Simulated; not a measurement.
# BaHfS3: what a guessed cell relaxes into, part 2 of 3

Where does this trial cell of BaHfS3 go when cell and atoms are let free, and does the end survive a random kick?

DFT PBE, scalar-relativistic, plane waves, PAW. The steps go on from the part before.

## 7. Kicked and relaxed without symmetry

Atoms are moved at random (σ = 0.1 Å a coordinate) and the cell is strained at random (σ = 1.5 % a component).

The input, input.yaml:

```yaml
crystal:
  lattice:
    - [0.0921267091, 0.0759414675, 5.1751775607]
    - [7.0975358282, -0.0080823792, 0.1262321056]
    - [-0.0080823792, 6.8945115849, 0.104055072]
  atoms:
    - { symbol: Ba, position: [0.4982501, 0.023153133, 0.5218146484] }
    - { symbol: Ba, position: [0.5111647159, 0.5171354962, 0.0251982919] }
    - { symbol: Hf, position: [0.0096367961, 0.4802417736, 0.4899959317] }
    - { symbol: Hf, position: [-0.0337996553, -0.0153917875, 0.0271570374] }
    - { symbol: S, position: [0.0049375076, 0.8026074029, 0.2924305041] }
    - { symbol: S, position: [0.0229045018, 0.712115754, 0.783865291] }
    - { symbol: S, position: [0.5109053423, 0.511874349, 0.4704631932] }
    - { symbol: S, position: [-0.0042381123, 0.1899144297, 0.6984694473] }
    - { symbol: S, position: [0.0063965144, 0.3184670058, 0.1968259475] }
    - { symbol: S, position: [0.4738422896, -0.0401175567, -0.0062202925] }
basis:
  ecutwfc: 420
kpoints:
  mp_grid: { grid: [4, 2, 2] }
hamiltonian:
  xc: pbe
scf:
  occupations: { method: gaussian, width: 0.1 }
  lower_state_search: "off"
output:
  forces: true
  stress: true
  eigenvalues: true
relax:
  adjacent_minimum: "off"
  f_tol: 0.025
  max_steps: 60
  cell: { stress_tol: 0.25 }
```

The run is started by

```sh
$ dft run input.yaml --threads 4 --pin off --max-ram 8192MiB --backend cpu --events-out ev --progress --plain --runs-dir out
```

Output:

```text
Warning: RAYON_NUM_THREADS=4 ignored (pool sized by the plan → 4); use --threads N
Engine: dft, x86_64-unknown-linux-gnu
Pseudopotentials: kind: paw
Pseudopotential: Ba, paw, valence charge 10, recommended cutoff 420 eV (normal), Ba.paw
Pseudopotential: Hf, paw, valence charge 26, recommended cutoff 420 eV (normal), Hf.paw
Pseudopotential: S, paw, valence charge 6, recommended cutoff 420 eV (normal), S.paw
Functional definition: PBE
  parameter kappa = 0.804
  parameter beta = 0.06672455060314922
  exchange = pbe_x(kappa = kappa, mu = beta*pi^2/3)
  correlation = pbe_c(beta = beta)
Crystal: 10 atoms, lattice volume = 253.106 Å³
Basis set: ecut = 420 eV, 4965 PW (Γ), exchange–correlation on 72×96×96 points (8 copies of the dense FFT grid, shifted against one another)
Bands: 65, of which v1, the nominal top of the filled ones, is band 54 counted from 1 (53 counted from 0)
Symmetry: 1 space group operations
Space group: P1 (ITA 1), of the structure as read, at distance tolerance 6.3e-5 Å
k-points: 12 of 16 (time reversal used)
Non-local potential: Ba, projectors of the file, l = 0: 3, l = 1: 2, l = 2: 2, l = 3: 2
Non-local potential: Hf, projectors of the file, l = 0: 3, l = 1: 2, l = 2: 2, l = 3: 3
Non-local potential: S, projectors of the file, l = 0: 2, l = 1: 2, l = 2: 2
PAW form: soft (Blöchl's): semilocal exchange-correlation on the pseudo side does not see the compensation charge
PAW one-centre angular grid: Ba, 194 points (default); XC on 64 Gauss nodes
PAW one-centre angular grid: Hf, 590 points (default); XC on 64 Gauss nodes
PAW one-centre angular grid: S, 110 points (default); XC on 64 Gauss nodes
Initial density: superposition of atomic densities (neutral atoms: chi_scale 0, normalization atom), corrected by the library's trained network
Initial wavefunctions: pseudopotential atomic-orbital guess
Functional: x = pbe(κ = 0.804, μ = 0.2195149727645171), c = pbe(β = 0.06672455060314922)
SCF iter   1: F=—  HF=-48771.565430 eV  |F-HF|=—  |Δ(HF+E_count)|=         —  Δρ=1.73e-3  dr2=7.18e-3  ethr=1.77e-3  ⟨swp⟩=8.3  Hψ=3265  notcnv=0
preconditioner: auto → Resta (q_TF=auto, 2.367 Å⁻¹)  ε∞=4.7  [insulator: Δε(μ)=1.028 eV  Ē_g=11.391 eV  σ=0.100 eV  W_gap=1.00  n_scr=56 (ndim 8)  ℏωp=21.9 eV  f_vac=0.012  D(μ)=0.00/eV (n_scr^D=0)  ε∞_Penn≈4.7]
SCF iter   2: F=—  HF=-48771.566304 eV  |F-HF|=—  |Δ(HF+E_count)|=   8.74e-4  Δρ=8.83e-4  dr2=1.66e-3  ethr=6.64e-6  ⟨swp⟩=2.1  Hψ=1541  notcnv=0
SCF iter   3: F=—  HF=-48771.566799 eV  |F-HF|=—  |Δ(HF+E_count)|=   4.94e-4  Δρ=2.28e-4  dr2=1.76e-4  ethr=1.53e-6  ⟨swp⟩=2.2  Hψ=1015  notcnv=0
SCF iter   4: F=—  HF=-48771.566811 eV  |F-HF|=—  |Δ(HF+E_count)|=   1.22e-5  Δρ=8.16e-5  dr2=3.00e-5  ethr=1.63e-7  ⟨swp⟩=2.0  Hψ=1340  notcnv=0
SCF iter   5: F=—  HF=-48771.566945 eV  |F-HF|=—  |Δ(HF+E_count)|=   1.34e-4  Δρ=4.18e-5  dr2=8.97e-6  ethr=2.78e-8  ⟨swp⟩=2.0  Hψ=1364  notcnv=0
SCF iter   6: F=—  HF=-48771.566943 eV  |F-HF|=—  |Δ(HF+E_count)|=   2.52e-6  Δρ=1.74e-5  dr2=1.29e-6  ethr=8.30e-9  ⟨swp⟩=2.0  Hψ=1350  notcnv=0
SCF iter   7: F=—  HF=-48771.566943 eV  |F-HF|=—  |Δ(HF+E_count)|=   5.08e-7  Δρ=5.32e-6  dr2=1.16e-7  ethr=1.19e-9  ⟨swp⟩=2.0  Hψ=1352  notcnv=0
SCF iter   8: F=-48771.566943 eV  HF=-48771.566943 eV  |F-HF|=2.69e-9  |Δ(HF+E_count)|=   9.53e-8  Δρ=1.43e-6  dr2=8.41e-9  ethr=9.26e-11  ⟨swp⟩=10.6  Hψ=3647  notcnv=0
SCF 1 converged in 8 iterations: F = -48771.566943 eV  dr2 = 8.41e-9
relax step   1: F+E_penalty+E_count = -48771.56694314 eV  Δ(F+E_penalty+E_count) = +0.000e0 eV  max|allowed force component| = 2.368e0 eV/Å  Δτ_max = 0.0000 Å  P = +0.710 GPa  Ω = 253.106 Å³  (8 SCF iters, dr2 threshold 1.00e-7 eV, accepted)
Crystal: 10 atoms, lattice volume = 251.599 Å³
Basis set: ecut = 420 eV, 4947 PW (Γ), exchange–correlation on 72×96×96 points (8 copies of the dense FFT grid, shifted against one another)
Initial density: handed on by an earlier stage of this run
Initial wavefunctions: those handed on with the density
iter 1 solved again at ethr=2.55e-4 eV; its pass at ethr=3.10e-3 eV (dr2=2.75e-1 eV) is discarded
SCF iter   1: F=—  HF=-48772.390081 eV  |F-HF|=—  |Δ(HF+E_count)|=         —  Δρ=1.03e-2  dr2=2.75e-1  ethr=2.55e-4  ⟨swp⟩=1.1  Hψ=4092  notcnv=0
preconditioner: auto → Resta (q_TF=auto, 2.370 Å⁻¹)  ε∞=4.7  [insulator: Δε(μ)=1.000 eV  Ē_g=11.441 eV  σ=0.100 eV  W_gap=1.00  n_scr=58 (ndim 8)  ℏωp=22.0 eV  f_vac=0.010  D(μ)=0.00/eV (n_scr^D=0)  ε∞_Penn≈4.7]
SCF iter   2: F=—  HF=-48772.330254 eV  |F-HF|=—  |Δ(HF+E_count)|=   5.98e-2  Δρ=5.07e-3  dr2=5.47e-2  ethr=2.55e-4  ⟨swp⟩=2.2  Hψ=1138  notcnv=0
SCF iter   3: F=—  HF=-48772.319577 eV  |F-HF|=—  |Δ(HF+E_count)|=   1.07e-2  Δρ=1.04e-3  dr2=2.76e-3  ethr=5.07e-5  ⟨swp⟩=2.0  Hψ=1480  notcnv=0
SCF iter   4: F=—  HF=-48772.320060 eV  |F-HF|=—  |Δ(HF+E_count)|=   4.83e-4  Δρ=4.45e-4  dr2=7.46e-4  ethr=2.56e-6  ⟨swp⟩=2.0  Hψ=1422  notcnv=0
SCF iter   5: F=—  HF=-48772.319846 eV  |F-HF|=—  |Δ(HF+E_count)|=   2.13e-4  Δρ=1.64e-4  dr2=6.51e-5  ethr=6.90e-7  ⟨swp⟩=3.0  Hψ=1418  notcnv=0
SCF iter   6: F=—  HF=-48772.319965 eV  |F-HF|=—  |Δ(HF+E_count)|=   1.19e-4  Δρ=5.25e-5  dr2=6.71e-6  ethr=6.03e-8  ⟨swp⟩=2.0  Hψ=1404  notcnv=0
SCF iter   7: F=-48772.319970 eV  HF=-48772.319970 eV  |F-HF|=1.00e-7  |Δ(HF+E_count)|=   4.83e-6  Δρ=1.35e-5  dr2=4.73e-7  ethr=9.26e-10  ⟨swp⟩=10.6  Hψ=4408  notcnv=0
SCF 2 converged in 7 iterations: F = -48772.319970 eV  dr2 = 4.73e-7
relax step   2: F+E_penalty+E_count = -48772.31996973 eV  Δ(F+E_penalty+E_count) = -7.530e-1 eV  max|allowed force component| = 5.268e-1 eV/Å  Δτ_max = 0.1948 Å  P = +0.075 GPa  Ω = 251.599 Å³  energy of the carried Pulay correction = +1.365e-4 eV  (7 SCF iters, dr2 threshold 1.00e-6 eV, accepted)
Crystal: 10 atoms, lattice volume = 249.458 Å³
Basis set: ecut = 420 eV, 4913 PW (Γ), exchange–correlation on 72×96×96 points (8 copies of the dense FFT grid, shifted against one another)
iter 1 solved again at ethr=6.48e-4 eV; its pass at ethr=3.10e-3 eV (dr2=7.00e-1 eV) is discarded
SCF iter   1: F=—  HF=-48772.642475 eV  |F-HF|=—  |Δ(HF+E_count)|=         —  Δρ=1.31e-2  dr2=7.01e-1  ethr=6.48e-4  ⟨swp⟩=2.0  Hψ=4886  notcnv=0
preconditioner: auto → Resta (q_TF=auto, 2.373 Å⁻¹)  ε∞=4.7  [insulator: Δε(μ)=0.883 eV  Ē_g=11.459 eV  σ=0.100 eV  W_gap=1.00  n_scr=60 (ndim 8)  ℏωp=22.1 eV  f_vac=0.008  D(μ)=0.00/eV (n_scr^D=0)  ε∞_Penn≈4.7]
SCF iter   2: F=—  HF=-48772.473765 eV  |F-HF|=—  |Δ(HF+E_count)|=   1.69e-1  Δρ=6.00e-3  dr2=1.22e-1  ethr=6.48e-4  ⟨swp⟩=4.2  Hψ=1564  notcnv=0
SCF iter   3: F=—  HF=-48772.444920 eV  |F-HF|=—  |Δ(HF+E_count)|=   2.88e-2  Δρ=1.34e-3  dr2=5.05e-3  ethr=1.13e-4  ⟨swp⟩=3.5  Hψ=1688  notcnv=0  defer=3
SCF iter   4: F=—  HF=-48772.444814 eV  |F-HF|=—  |Δ(HF+E_count)|=   1.05e-4  Δρ=3.29e-4  dr2=4.02e-4  ethr=4.67e-6  ⟨swp⟩=2.1  Hψ=1412  notcnv=0  defer=3
SCF iter   5: F=—  HF=-48772.444964 eV  |F-HF|=—  |Δ(HF+E_count)|=   1.49e-4  Δρ=1.77e-4  dr2=9.34e-5  ethr=3.72e-7  ⟨swp⟩=3.0  Hψ=1737  notcnv=0  defer=3
SCF iter   6: F=—  HF=-48772.444927 eV  |F-HF|=—  |Δ(HF+E_count)|=   3.62e-5  Δρ=5.96e-5  dr2=1.03e-5  ethr=8.65e-8  ⟨swp⟩=3.0  Hψ=1564  notcnv=0  defer=3
SCF iter   7: F=—  HF=-48772.444936 eV  |F-HF|=—  |Δ(HF+E_count)|=   8.87e-6  Δρ=1.99e-5  dr2=1.04e-6  ethr=9.58e-9  ⟨swp⟩=2.0  Hψ=1391  notcnv=0  defer=3
SCF iter   8: F=-48772.444938 eV  HF=-48772.444938 eV  |F-HF|=5.12e-8  |Δ(HF+E_count)|=   1.62e-6  Δρ=5.64e-6  dr2=1.05e-7  ethr=9.26e-10  ⟨swp⟩=12.3  Hψ=4489  notcnv=0
SCF 3 converged in 8 iterations: F = -48772.444938 eV  dr2 = 1.05e-7
relax step   3: F+E_penalty+E_count = -48772.44493804 eV  Δ(F+E_penalty+E_count) = -1.250e-1 eV  max|allowed force component| = 9.900e-2 eV/Å  Δτ_max = 0.2000 Å  P = +0.159 GPa  Ω = 249.458 Å³  energy of the carried Pulay correction = +3.320e-4 eV  (8 SCF iters, dr2 threshold 1.00e-6 eV, accepted)
[... 12 lines left out ...]
relax step   4: F+E_penalty+E_count = -48772.45695789 eV  Δ(F+E_penalty+E_count) = -1.202e-2 eV  max|allowed force component| = 2.271e-1 eV/Å  Δτ_max = 0.1601 Å  P = +0.010 GPa  Ω = 250.377 Å³  energy of the carried Pulay correction = +2.479e-4 eV  (7 SCF iters, dr2 threshold 1.00e-6 eV, accepted)
[... 12 lines left out ...]
relax step   5: F+E_penalty+E_count = -48772.46905216 eV  Δ(F+E_penalty+E_count) = -1.209e-2 eV  max|allowed force component| = 7.388e-2 eV/Å  Δτ_max = 0.0882 Å  P = -0.137 GPa  Ω = 250.780 Å³  energy of the carried Pulay correction = +2.111e-4 eV  (7 SCF iters, dr2 threshold 1.00e-6 eV, accepted)
[... 12 lines left out ...]
relax step   6: F+E_penalty+E_count = -48772.47054453 eV  Δ(F+E_penalty+E_count) = -1.492e-3 eV  max|allowed force component| = 6.446e-2 eV/Å  Δτ_max = 0.0798 Å  P = -0.096 GPa  Ω = 250.729 Å³  energy of the carried Pulay correction = +2.158e-4 eV  (7 SCF iters, dr2 threshold 3.41e-7 eV, accepted)
[... 11 lines left out ...]
relax step   7: F+E_penalty+E_count = -48772.47150529 eV  Δ(F+E_penalty+E_count) = -9.608e-4 eV  max|allowed force component| = 3.171e-2 eV/Å  Δτ_max = 0.0153 Å  P = +0.039 GPa  Ω = 250.076 Å³  energy of the carried Pulay correction = +2.754e-4 eV  (6 SCF iters, dr2 threshold 2.60e-7 eV, accepted)
[... 11 lines left out ...]
relax step   8: F+E_penalty+E_count = -48772.47203585 eV  Δ(F+E_penalty+E_count) = -5.306e-4 eV  max|allowed force component| = 7.952e-3 eV/Å  Δτ_max = 0.0217 Å  P = -0.023 GPa  Ω = 250.299 Å³  energy of the carried Pulay correction = +2.550e-4 eV  (7 SCF iters, dr2 threshold 6.28e-8 eV, accepted)
Initial wavefunctions: pseudopotential atomic-orbital guess (no wavefunctions were taken with the density)
iter 1 solved again at ethr=2.20e-7 eV; its pass at ethr=3.10e-3 eV (dr2=2.37e-4 eV) is discarded
SCF iter   1: F=—  HF=-48772.471510 eV  |F-HF|=—  |Δ(HF+E_count)|=         —  Δρ=1.79e-5  dr2=9.46e-8  ethr=2.20e-7  ⟨swp⟩=3.0  Hψ=5516  notcnv=0
eigensolver tolerance schedule: the retry pair's looser diagonalisation over-reported the residual by 2508.50 of it (diagonalisation noise at 0.22 of the residual, at the tolerance the schedule requests for it); recorded, not acted on — ethr = c·dr2/N_el stays at c = 1.0e-1
preconditioner: auto → Resta (q_TF=auto, 2.372 Å⁻¹)  ε∞=4.7  [insulator: Δε(μ)=0.907 eV  Ē_g=11.458 eV  σ=0.100 eV  W_gap=1.00  n_scr=62 (ndim 8)  ℏωp=22.0 eV  f_vac=0.010  D(μ)=0.00/eV (n_scr^D=0)  ε∞_Penn≈4.7]
SCF iter   2: F=—  HF=-48772.471912 eV  |F-HF|=—  |Δ(HF+E_count)|=   4.02e-4  Δρ=1.08e-5  dr2=7.11e-8  ethr=8.76e-11  ⟨swp⟩=3.8  Hψ=2015  notcnv=0
SCF iter   3: F=—  HF=-48772.471912 eV  |F-HF|=—  |Δ(HF+E_count)|=   2.05e-7  Δρ=5.21e-6  dr2=1.10e-8  ethr=6.59e-11  ⟨swp⟩=2.2  Hψ=1377  notcnv=0
SCF iter   4: F=-48772.471912 eV  HF=-48772.471912 eV  |F-HF|=1.21e-9  |Δ(HF+E_count)|=   7.84e-8  Δρ=7.14e-7  dr2=7.41e-10  ethr=2.31e-12  ⟨swp⟩=6.9  Hψ=4020  notcnv=0
SCF 9 converged in 4 iterations: F = -48772.471912 eV  dr2 = 7.41e-10
relax step   9: F+E_penalty+E_count = -48772.47191207 eV  Δ(F+E_penalty+E_count) = +1.238e-4 eV  max|allowed force component| = 8.003e-3 eV/Å  Δτ_max = 0.0000 Å  P = -0.025 GPa  Ω = 250.299 Å³  stress off target by 5.38e-2 GPa  SCF on the basis re-selected at this cell (its energy is not comparable with the rows above)  (4 SCF iters)
basis re-selected at this cell: Δ(F+E_penalty+E_count) = +1.238e-4 eV, ΔP = -0.001 GPa vs the last step (what re-selecting the basis moved, of the pressure what is left beyond the Pulay correction that the steps carried, after the strain that the cell walked since its last selection, with what the two solves' SCF thresholds leave and, on support functions, any second-order correction that the steps lacked; it is no measure of the basis error at this ecutwfc). This SCF's stress stands 5.38e-2 GPa from its target on what of the cell is left free (relax.cell.stress_tol is 2.50e-1 GPa) and its largest allowed force component is 8.00e-3 eV/Å (relax.f_tol is 2.50e-2 eV/Å): within both
SCF converged after 4 iterations
Free energy (F): -48772.471912 eV
Harris-Foulkes:  -48772.471912 eV  (|F-HF|=1.21e-9)
Internal energy: -48772.471912 eV  (E = F + TS)
E sigma→0 (E₀):  -48772.471912 eV
Fermi energy:    9.064338 eV
--- Per-component energies (eV) ---
  E_band       = -501.422851
  E_kinetic    = 1820.788795
  E_local      = -16944.360871  (includes V_loc(G=0)·N_el)
  E_nonlocal   = -2204.967658
  E_hartree    = 7703.940408
  E_xc         = -1521.577421
  E_vxc        = -1331.675061  (∫ρ·V_xc dr)
  E_paw        = -27906.097599  (= ΣΔE_a)
  E_vpaw       = 2750.909880  (= ΣTr[D̂ρ^β])
  E_aug_tail   = 0.000004  (compensation charges beyond the density's cutoff)
  E_ewald      = -9720.197569
  E_smearing   = -0.000000  (= −TS)
  E_closure    = 0.000000  (closes the sum)
  Σ components = -48772.471912   (vs F -48772.471912, Δ=0.00e0)
--- Forces (eV/Å), atoms counted from 1 ---
  atom   1  Ba    -0.00064256    -0.00603184     0.00001911
  atom   2  Ba    -0.00020246     0.00433549    -0.00157422
  atom   3  Hf    -0.00507571     0.00017428     0.00282625
  atom   4  Hf    -0.00246545     0.00296238     0.00029978
  atom   5  S     -0.00046719     0.00087897     0.00105601
  atom   6  S     -0.00608534    -0.00449240    -0.00084840
  atom   7  S      0.00427391     0.00390072    -0.00023330
  atom   8  S      0.00001999     0.00206918     0.00041688
  atom   9  S      0.00800293    -0.00124333    -0.00051142
  atom  10  S      0.00263705    -0.00255563    -0.00145228
  max |Σ_I F_I| component: 4.83e-6 eV/Å
--- Stress (GPa, compression-positive) ---
       -0.006527      -0.009005      -0.002369
       -0.009005      -0.014084       0.000726
       -0.002369       0.000726      -0.053664
  P = ⅓ Tr σ = -0.0248 GPa (-0.248 kbar)
--- Band table (eV; the first three rows and the last of 12) ---
  k-point 0: bands = ["-53.6058", "-53.6014", "-22.2637", "-22.2594", "-22.2562", "-22.2519", "-22.2449", "-22.2417", "-18.2219", "-18.1776", "-3.9716", "-3.8958", "-3.8773", "-3.5711", "-3.5615", "-3.5584", "-3.5577", "-3.5552", "-3.5536", "-3.5530", "-3.5523", "-3.5495", "-3.5460", "-3.5447", "-3.5443", "-3.5393", "-3.5316", "-3.4613", "-3.4246", "-3.4068", "-3.3513", "-3.1875", "-2.8281", "-2.7790", "-2.1791", "-2.1628", "3.9603", "4.7557", "5.1736", "5.6563", "5.6647", "5.6891", "5.9778", "6.0026", "6.5392", "7.0338", "7.0367", "7.5144", "7.5760", "7.6608", "7.7907", "8.2214", "8.2528", "8.3271", "9.5174", "9.6613", "10.0969", "11.2037", "11.7571", "11.7736", "11.7830", "11.8670", "12.1772", "12.4201", "13.0048"]
  k-point 1: bands = ["-53.6058", "-53.6014", "-22.2636", "-22.2594", "-22.2544", "-22.2488", "-22.2470", "-22.2445", "-18.2212", "-18.1778", "-4.1544", "-4.1059", "-3.6869", "-3.6555", "-3.5788", "-3.5672", "-3.5610", "-3.5555", "-3.5552", "-3.5534", "-3.5528", "-3.5512", "-3.5492", "-3.5467", "-3.5454", "-3.5448", "-3.5360", "-3.5263", "-3.4004", "-3.3621", "-3.0358", "-2.9025", "-2.7670", "-2.7531", "-2.3713", "-2.3125", "4.6899", "4.8167", "5.3334", "5.4590", "5.6694", "5.6929", "5.9256", "6.1569", "6.5888", "6.6056", "6.8470", "6.9480", "7.3503", "7.3592", "7.3900", "7.4368", "7.9589", "8.1336", "10.6046", "10.6418", "10.8331", "10.9122", "10.9758", "11.3804", "12.1476", "12.1599", "12.5505", "12.9901", "13.1843"]
  k-point 2: bands = ["-53.6058", "-53.6014", "-22.2636", "-22.2594", "-22.2545", "-22.2488", "-22.2470", "-22.2446", "-18.2212", "-18.1779", "-4.1496", "-4.1202", "-3.6754", "-3.6591", "-3.5769", "-3.5679", "-3.5602", "-3.5568", "-3.5552", "-3.5530", "-3.5527", "-3.5507", "-3.5491", "-3.5469", "-3.5449", "-3.5445", "-3.5374", "-3.5215", "-3.3993", "-3.3631", "-3.0054", "-2.9298", "-2.7749", "-2.7599", "-2.3591", "-2.3175", "4.7014", "4.7770", "5.4072", "5.5045", "5.6693", "5.6928", "5.8964", "6.0744", "6.5846", "6.6049", "6.8605", "6.9302", "7.3526", "7.3582", "7.4072", "7.4185", "7.9950", "8.0974", "10.6371", "10.6669", "10.9071", "10.9487", "10.9571", "11.3145", "12.1431", "12.1674", "12.6293", "12.8730", "13.2463"]
  k-point 11: bands = ["-53.6058", "-53.6014", "-22.2716", "-22.2674", "-22.2568", "-22.2506", "-22.2460", "-22.2406", "-18.2171", "-18.1738", "-4.0147", "-3.9998", "-3.8642", "-3.8622", "-3.5652", "-3.5620", "-3.5615", "-3.5576", "-3.5557", "-3.5544", "-3.5523", "-3.5490", "-3.5470", "-3.5441", "-3.5436", "-3.5429", "-3.5418", "-3.5397", "-3.3768", "-3.3741", "-3.1644", "-3.1614", "-2.3020", "-2.2943", "-2.0767", "-2.0486", "3.7930", "3.8205", "4.7659", "4.7857", "5.0962", "5.1006", "6.1022", "6.1168", "6.1873", "6.4142", "6.6482", "6.9143", "6.9879", "7.0575", "7.2027", "7.2240", "8.3884", "8.4047", "11.3150", "11.3460", "11.9515", "11.9739", "12.2449", "12.2901", "13.0664", "13.1548", "13.6450", "13.6524", "13.7665"]
--- Relaxed structure (8 steps of the walk, 8 accepted, 1 SCFs on fresh bases) ---
  F+E_penalty+E_count = -48772.47191207 eV   max|allowed force component| = 8.003e-3 eV/Å   (the final SCF, on the basis selected at the relaxed cell)
  cell:  # Å, volume = 250.2995 Å³
    - [-0.0003937923307107405, 0.0009992121682314697, 5.077533325761209]
    - [7.019537791752201, -0.035183826819040274, -0.0011343210682495525]
    - [-0.034207742493181606, 7.022783434479515, 0.0009789664559754913]
  atoms:
    - { symbol: Ba, position: [0.49491341860974875, -0.021867052727416576, 0.5236397023761653] }
    - { symbol: Ba, position: [0.5056359717906859, 0.49485823511417215, -0.010213221013787127] }
    - { symbol: Hf, position: [-0.0009371646930430786, 0.48736702110784075, 0.5001335800353376] }
    - { symbol: Hf, position: [-0.0004577278099607491, -0.005425621237517502, 0.012737457858721728] }
    - { symbol: S, position: [-0.0050529844263854685, 0.8044657355195276, 0.30148766265918775] }
    - { symbol: S, position: [0.005766338217592119, 0.7135422168181572, 0.7882498093692833] }
    - { symbol: S, position: [0.4998843927526963, 0.5019211696210963, 0.49486573493410274] }
    - { symbol: S, position: [-0.005141782420551209, 0.2054602740394553, 0.7012586028705811] }
    - { symbol: S, position: [0.005297074820983579, 0.31347311370826864, 0.18715383218838927] }
    - { symbol: S, position: [0.5000924632582341, 0.006204908036415969, 0.0006868387220178964] }
```

Wall time 17 s (4 threads of AMD EPYC 9R45 (Zen 5), shared host); peak memory 0.83 GiB.

The steps of the relaxation:

```csv
step,energy from step 1 (eV/cell),largest force component (eV/Å),pressure (GPa),volume (Å³)
1,0.0000,2.3678,0.71,253.11
2,-0.7530,0.5268,0.07,251.60
3,-0.8780,0.0990,0.16,249.46
4,-0.8900,0.2271,0.01,250.38
5,-0.9021,0.0739,-0.14,250.78
6,-0.9036,0.0645,-0.10,250.73
7,-0.9046,0.0317,0.04,250.08
8,-0.9051,0.0080,-0.02,250.30
9,-0.9050,0.0080,-0.02,250.30
```

Step 1 is the start. Step 9 repeats the geometry before it on a plane-wave basis chosen anew for that cell, so its energy need not be comparable with the rows above.

|  | before | after | change |
| --- | --- | --- | --- |
| a (Å) | 5.177 | 5.078 | -1.9 % |
| b (Å) | 7.099 | 7.020 | -1.1 % |
| c (Å) | 6.895 | 7.023 | +1.9 % |
| α (°) | 90.12 | 90.57 | +0.5 % |
| β (°) | 88.30 | 89.98 | +1.9 % |
| γ (°) | 87.96 | 90.01 | +2.3 % |
| volume (Å³/atom) | 25.31 | 25.03 | -1.1 % |
| shortest distance (Å) | 2.251 | 2.439 | +8.3 % |
| space group (0.01 Å) | P1 | P1 | same |

Against the unmoved cell on the same mesh the energy changed by -2.4 meV/atom and the volume by +0.6 %. At a tolerance of 0.1 Å, which suits this loose relaxation, its space group is P1. The end is relaxed again on a finer mesh, to see whether the gain is real.

[end of part 2 of 3]
